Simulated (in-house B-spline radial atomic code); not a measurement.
# Gd²⁶⁺: excited configurations

Wanted: excitation energies of Gd²⁶⁺ as differences of total energies (ΔSCF).

The numbers are computed with in-house B-spline radial atomic code version 1 (Dirac-Hartree-Fock, average of configuration, Fermi nucleus, basis-set limit), except any that are marked as measured or tabulated.

## Step 1: Starting point

- element: gadolinium (Z = 64)
- charge: +26
- electrons: 38
- configuration: [Kr] 4d2
- Hamiltonian: Dirac-Coulomb
- nucleus: Fermi, rms radius 5.157 fm

Outer shells as boxes (Hund's rule):

[Kr] 4d2
```
[Kr] core
4d [↑ ][↑ ][  ][  ][  ]
```

The boxes draw the filling by Hund's rule, which heavy ions in jj coupling don't follow; these runs average over all states of the configuration.

Settings of the run:

```ini
Z = 64
electrons = 38.0
configuration = [Kr] 4d2
hamiltonian = dirac
method = hf
spin_polarised = False
nucleus = fermi
rms_radius = 5.1569
mass_number = 158
atomic_mass = 157.9241112
speed_of_light = 137.035999084
```

From the earlier run of the reference: total energy -10959.148963 hartree. Levels, eight at most:

| orbital | occupation | energy (eV) | <r> (bohr) |
| --- | --- | --- | --- |
| 3p3/2 | 4 | -2414.25 | 0.2433 |
| 3d3/2 | 4 | -2087.70 | 0.2159 |
| 3d5/2 | 6 | -2055.60 | 0.2197 |
| 4s1/2 | 2 | -1144.10 | 0.5109 |
| 4p1/2 | 2 | -1059.32 | 0.5139 |
| 4p3/2 | 4 | -1018.19 | 0.5334 |
| 4d3/2 | 0.8 | -894.74 | 0.5325 |
| 4d5/2 | 1.2 | -886.40 | 0.5384 |

## Step 2: Run with [Kr] 4d1 8g1

Settings: those of step 1 with these lines changed.

```diff
@@ -2,3 +2,3 @@
 electrons = 38.0
-configuration = [Kr] 4d2
+configuration = [Kr] 4d1 8g1
 hamiltonian = dirac
```

Results of the run (chosen fields of its result record, rounded):

```text
status: converged
iterations: 8
energy [hartree]: {"total": -10932.311873, "kinetic": 11950.5803383, "nuclear": -25588.6164381, "coulomb": 2917.4242852, "exact_exchange": -211.700058456}
breit [hartree]: {"gaunt": 11.48142, "retardation": -1.198126, "frequency_dependence": -0.159127}
qed [hartree]: {"self_energy": 8.132261, "uehling": -1.312011, "wichmann_kroll": 0.04143157}
recoil [hartree]: 0.02502689
total_with_corrections [hartree]: -10915.3009956
orbitals [hartree, bohr; first row names the columns]:
  - ["name", "occ", "eps", "<r>"]
  - ["1s1/2", 2.0, -1890.5605, 0.021904]
  - ["2s1/2", 2.0, -344.13388, 0.092599]
  - ["2p1/2", 2.0, -327.73835, 0.077485]
  - ["2p3/2", 4.0, -302.07678, 0.084264]
  - ["3s1/2", 2.0, -102.76399, 0.24093]
  - ["3p1/2", 2.0, -95.703689, 0.23069]
  - ["3p3/2", 4.0, -90.22273, 0.24291]
  - ["3d3/2", 4.0, -78.246748, 0.21553]
  - ["3d5/2", 6.0, -77.062987, 0.21937]
  - ["4s1/2", 2.0, -43.189776, 0.50802]
  - ["4p1/2", 2.0, -40.050304, 0.51053]
  - ["4p3/2", 4.0, -38.515636, 0.52979]
  - ["4d3/2", 0.4, -34.039509, 0.5275]
  - ["4d5/2", 0.6, -33.726958, 0.53319]
  - ["8g7/2", 0.44444, -5.8304408, 3.0935]
  - ["8g9/2", 0.55556, -5.8283752, 3.0949]
sum_r [bohr^k]: {"-1": 399.8343, "1": 12.59568, "2": 14.75534}
energy_minus_base [hartree]: 26.8370899
energy_minus_base_with_corrections [hartree]: 26.8267202
```

It took 0.91 s on 1 thread, shared host.

energy_minus_base is the energy less that of the reference run.

## Step 3: Run with [Ar] 3d9 4s2 4p6 4d2 5p1

Settings: those of step 2 with these lines changed.

```diff
@@ -2,3 +2,3 @@
 electrons = 38.0
-configuration = [Kr] 4d1 8g1
+configuration = [Ar] 3d9 4s2 4p6 4d2 5p1
 hamiltonian = dirac
```

Main fields:

```text
status: converged
iterations: 8
energy [hartree]: {"total": -10904.5522978, "kinetic": 11924.4608314, "nuclear": -25515.027785, "coulomb": 2892.65831037, "exact_exchange": -206.643654506}
breit [hartree]: {"gaunt": 11.45041, "retardation": -1.196414, "frequency_dependence": -0.1597941}
qed [hartree]: {"self_energy": 8.137281, "uehling": -1.312593, "wichmann_kroll": 0.04145036}
recoil [hartree]: 0.02504837
total_with_corrections [hartree]: -10887.5669077
orbitals [hartree, bohr; first row names the columns]:
  - ["name", "occ", "eps", "<r>"]
  - ["1s1/2", 2.0, -1891.7782, 0.021905]
  - ["2s1/2", 2.0, -345.37053, 0.092562]
  - ["2p1/2", 2.0, -328.98697, 0.07745]
  - ["2p3/2", 4.0, -303.31554, 0.084215]
  - ["3s1/2", 2.0, -103.25171, 0.23998]
  - ["3p1/2", 2.0, -96.208943, 0.22963]
  - ["3p3/2", 4.0, -90.671078, 0.24172]
  - ["3d3/2", 3.6, -78.985668, 0.21392]
  - ["3d5/2", 5.4, -77.7859, 0.21769]
  - ["4s1/2", 2.0, -42.961287, 0.50491]
  - ["4p1/2", 2.0, -39.845797, 0.50695]
  - ["4p3/2", 4.0, -38.284366, 0.5262]
  - ["4d3/2", 0.8, -33.754213, 0.52329]
  - ["4d5/2", 1.2, -33.434351, 0.52901]
  - ["5p1/2", 0.33333, -21.52054, 0.9219]
  - ["5p3/2", 0.66667, -20.934797, 0.94877]
sum_r [bohr^k]: {"-1": 398.6845, "1": 10.69419, "2": 5.109544}
energy_minus_base [hartree]: 54.5966652
energy_minus_base_with_corrections [hartree]: 54.560808
```

Run time: 0.59 s. Hardware: 1 thread, shared host.

## Step 4: Configuration [Kr] 4d1 8p1

Settings: those of step 3 with these lines changed.

```diff
@@ -2,3 +2,3 @@
 electrons = 38.0
-configuration = [Ar] 3d9 4s2 4p6 4d2 5p1
+configuration = [Kr] 4d1 8p1
 hamiltonian = dirac
```

Main fields:

```text
status: converged
iterations: 8
energy [hartree]: {"total": -10933.5157536, "kinetic": 11951.9382298, "nuclear": -25592.165666, "coulomb": 2918.44181091, "exact_exchange": -211.730128276}
breit [hartree]: {"gaunt": 11.48478, "retardation": -1.198711, "frequency_dependence": -0.1592033}
qed [hartree]: {"self_energy": 8.132389, "uehling": -1.312008, "wichmann_kroll": 0.04143155}
recoil [hartree]: 0.02502401
total_with_corrections [hartree]: -10916.5020551
orbitals [hartree, bohr; first row names the columns]:
  - ["name", "occ", "eps", "<r>"]
  - ["1s1/2", 2.0, -1890.5082, 0.021904]
  - ["2s1/2", 2.0, -344.09522, 0.0926]
  - ["2p1/2", 2.0, -327.69773, 0.077486]
  - ["2p3/2", 4.0, -302.03725, 0.084265]
  - ["3s1/2", 2.0, -102.74084, 0.24094]
  - ["3p1/2", 2.0, -95.680114, 0.23071]
  - ["3p3/2", 4.0, -90.200068, 0.24292]
  - ["3d3/2", 4.0, -78.220943, 0.21556]
  - ["3d5/2", 6.0, -77.037499, 0.21939]
  - ["4s1/2", 2.0, -43.175894, 0.50801]
  - ["4p1/2", 2.0, -40.03651, 0.51051]
  - ["4p3/2", 4.0, -38.501796, 0.52977]
  - ["4d3/2", 0.4, -34.024163, 0.5275]
  - ["4d5/2", 0.6, -33.711629, 0.53319]
  - ["8p1/2", 0.33333, -7.1069665, 2.8218]
  - ["8p3/2", 0.66667, -6.9962975, 2.867]
sum_r [bohr^k]: {"-1": 399.8897, "1": 12.35359, "2": 12.97913}
energy_minus_base [hartree]: 25.6332093
energy_minus_base_with_corrections [hartree]: 25.6256606
```

Run time: 0.75 s. Hardware: 1 thread, shared host.

## Step 5: Run with [Ar] 3d10 4s2 4p5 4d2 7s1

Settings: those of step 4 with these lines changed.

```diff
@@ -2,3 +2,3 @@
 electrons = 38.0
-configuration = [Kr] 4d1 8p1
+configuration = [Ar] 3d10 4s2 4p5 4d2 7s1
 hamiltonian = dirac
```

Main fields:

```text
status: converged
iterations: 8
energy [hartree]: {"total": -10931.2574264, "kinetic": 11948.2926171, "nuclear": -25591.658213, "coulomb": 2922.13690251, "exact_exchange": -210.028733037}
breit [hartree]: {"gaunt": 11.45966, "retardation": -1.194961, "frequency_dependence": -0.1580122}
qed [hartree]: {"self_energy": 8.133002, "uehling": -1.312402, "wichmann_kroll": 0.04144268}
recoil [hartree]: 0.02501235
total_with_corrections [hartree]: -10914.263684
orbitals [hartree, bohr; first row names the columns]:
  - ["name", "occ", "eps", "<r>"]
  - ["1s1/2", 2.0, -1890.4845, 0.021904]
  - ["2s1/2", 2.0, -343.9448, 0.092595]
  - ["2p1/2", 2.0, -327.55416, 0.077488]
  - ["2p3/2", 4.0, -301.8873, 0.084268]
  - ["3s1/2", 2.0, -102.58393, 0.24097]
  - ["3p1/2", 2.0, -95.508335, 0.23105]
  - ["3p3/2", 4.0, -90.030631, 0.24333]
  - ["3d3/2", 4.0, -78.073039, 0.21557]
  - ["3d5/2", 6.0, -76.890137, 0.21941]
  - ["4s1/2", 2.0, -42.934034, 0.50811]
  - ["4p1/2", 1.6667, -39.929775, 0.51025]
  - ["4p3/2", 3.3333, -38.399183, 0.52943]
  - ["4d3/2", 0.8, -33.826924, 0.52779]
  - ["4d5/2", 1.2, -33.515051, 0.53344]
  - ["7s1/2", 1.0, -9.998484, 2.0342]
sum_r [bohr^k]: {"-1": 399.8818, "1": 11.54513, "2": 8.530908}
energy_minus_base [hartree]: 27.8915365
energy_minus_base_with_corrections [hartree]: 27.8640318
```

Run time: 0.59 s. Hardware: 1 thread, shared host.

## Step 6: Run with [Ar] 3d10 4s2 4p5 4d2 8d1

Settings: those of step 5 with these lines changed.

```diff
@@ -2,3 +2,3 @@
 electrons = 38.0
-configuration = [Ar] 3d10 4s2 4p5 4d2 7s1
+configuration = [Ar] 3d10 4s2 4p5 4d2 8d1
 hamiltonian = dirac
```

Main fields:

```text
status: converged
iterations: 8
energy [hartree]: {"total": -10927.8354429, "kinetic": 11944.3412033, "nuclear": -25577.9647062, "coulomb": 2915.76897891, "exact_exchange": -209.980918942}
breit [hartree]: {"gaunt": 11.45734, "retardation": -1.194785, "frequency_dependence": -0.1580545}
qed [hartree]: {"self_energy": 8.12985, "uehling": -1.311923, "wichmann_kroll": 0.04142788}
recoil [hartree]: 0.02499687
total_with_corrections [hartree]: -10910.8465878
orbitals [hartree, bohr; first row names the columns]:
  - ["name", "occ", "eps", "<r>"]
  - ["1s1/2", 2.0, -1890.6738, 0.021904]
  - ["2s1/2", 2.0, -344.1182, 0.092595]
  - ["2p1/2", 2.0, -327.73211, 0.077487]
  - ["2p3/2", 4.0, -302.06452, 0.084267]
  - ["3s1/2", 2.0, -102.75147, 0.24098]
  - ["3p1/2", 2.0, -95.679534, 0.23105]
  - ["3p3/2", 4.0, -90.201573, 0.24332]
  - ["3d3/2", 4.0, -78.245651, 0.21556]
  - ["3d5/2", 6.0, -77.062655, 0.2194]
  - ["4s1/2", 2.0, -43.091333, 0.50812]
  - ["4p1/2", 1.6667, -40.09108, 0.51017]
  - ["4p3/2", 3.3333, -38.559784, 0.52932]
  - ["4d3/2", 0.8, -33.989294, 0.52754]
  - ["4d5/2", 1.2, -33.677191, 0.53318]
  - ["8d3/2", 0.4, -6.5914169, 2.9704]
  - ["8d5/2", 0.6, -6.5665289, 2.9821]
sum_r [bohr^k]: {"-1": 399.6679, "1": 12.48721, "2": 13.8471}
energy_minus_base [hartree]: 31.31352
energy_minus_base_with_corrections [hartree]: 31.281128
```

Wall time 0.82 s (1 thread, shared host).

## Step 7: All configurations in order

| net move | configuration | energy above the reference (eV) | with Breit, QED, recoil (eV) | largest <r> (bohr) |
| --- | --- | --- | --- | --- |
| 4d → 8p | [Kr] 4d1 8p1 | 697.52 | 697.31 | 2.87 |
| 4d → 8g | [Kr] 4d1 8g1 | 730.27 | 729.99 | 3.09 |
| 4p → 7s | [Ar] 3d10 4s2 4p5 4d2 7s1 | 758.97 | 758.22 | 2.03 |
| 4p → 8d | [Ar] 3d10 4s2 4p5 4d2 8d1 | 852.08 | 851.20 | 2.98 |
| 3d → 5p | [Ar] 3d9 4s2 4p6 4d2 5p1 | 1485.65 | 1484.68 | 0.949 |

Quantum defects of the promoted electron, δ = n − ζ/√(−2ε) with ζ = 27 and ε its orbital energy in hartree:

| promotion | δ |
| --- | --- |
| 4d → 8p | 0.801 |
| 4d → 8g | 0.092 |
| 4p → 7s | 0.962 |
| 4p → 8d | 0.555 |
| 3d → 5p | 0.847 |

What this shows: At the bottom stands 4d → 8p (697.52 eV), at the top 3d → 5p (1485.65 eV). Koopmans' estimate of the ionisation threshold is 886.40 eV; 1 configuration exceeds it by over 2 % and could autoionise. Two partly filled shells share a symmetry and can mix in the average, which may lower the energy, for: 4p → 8d; 3d → 5p. These are averages over configurations, without correlation, not spectroscopic levels.
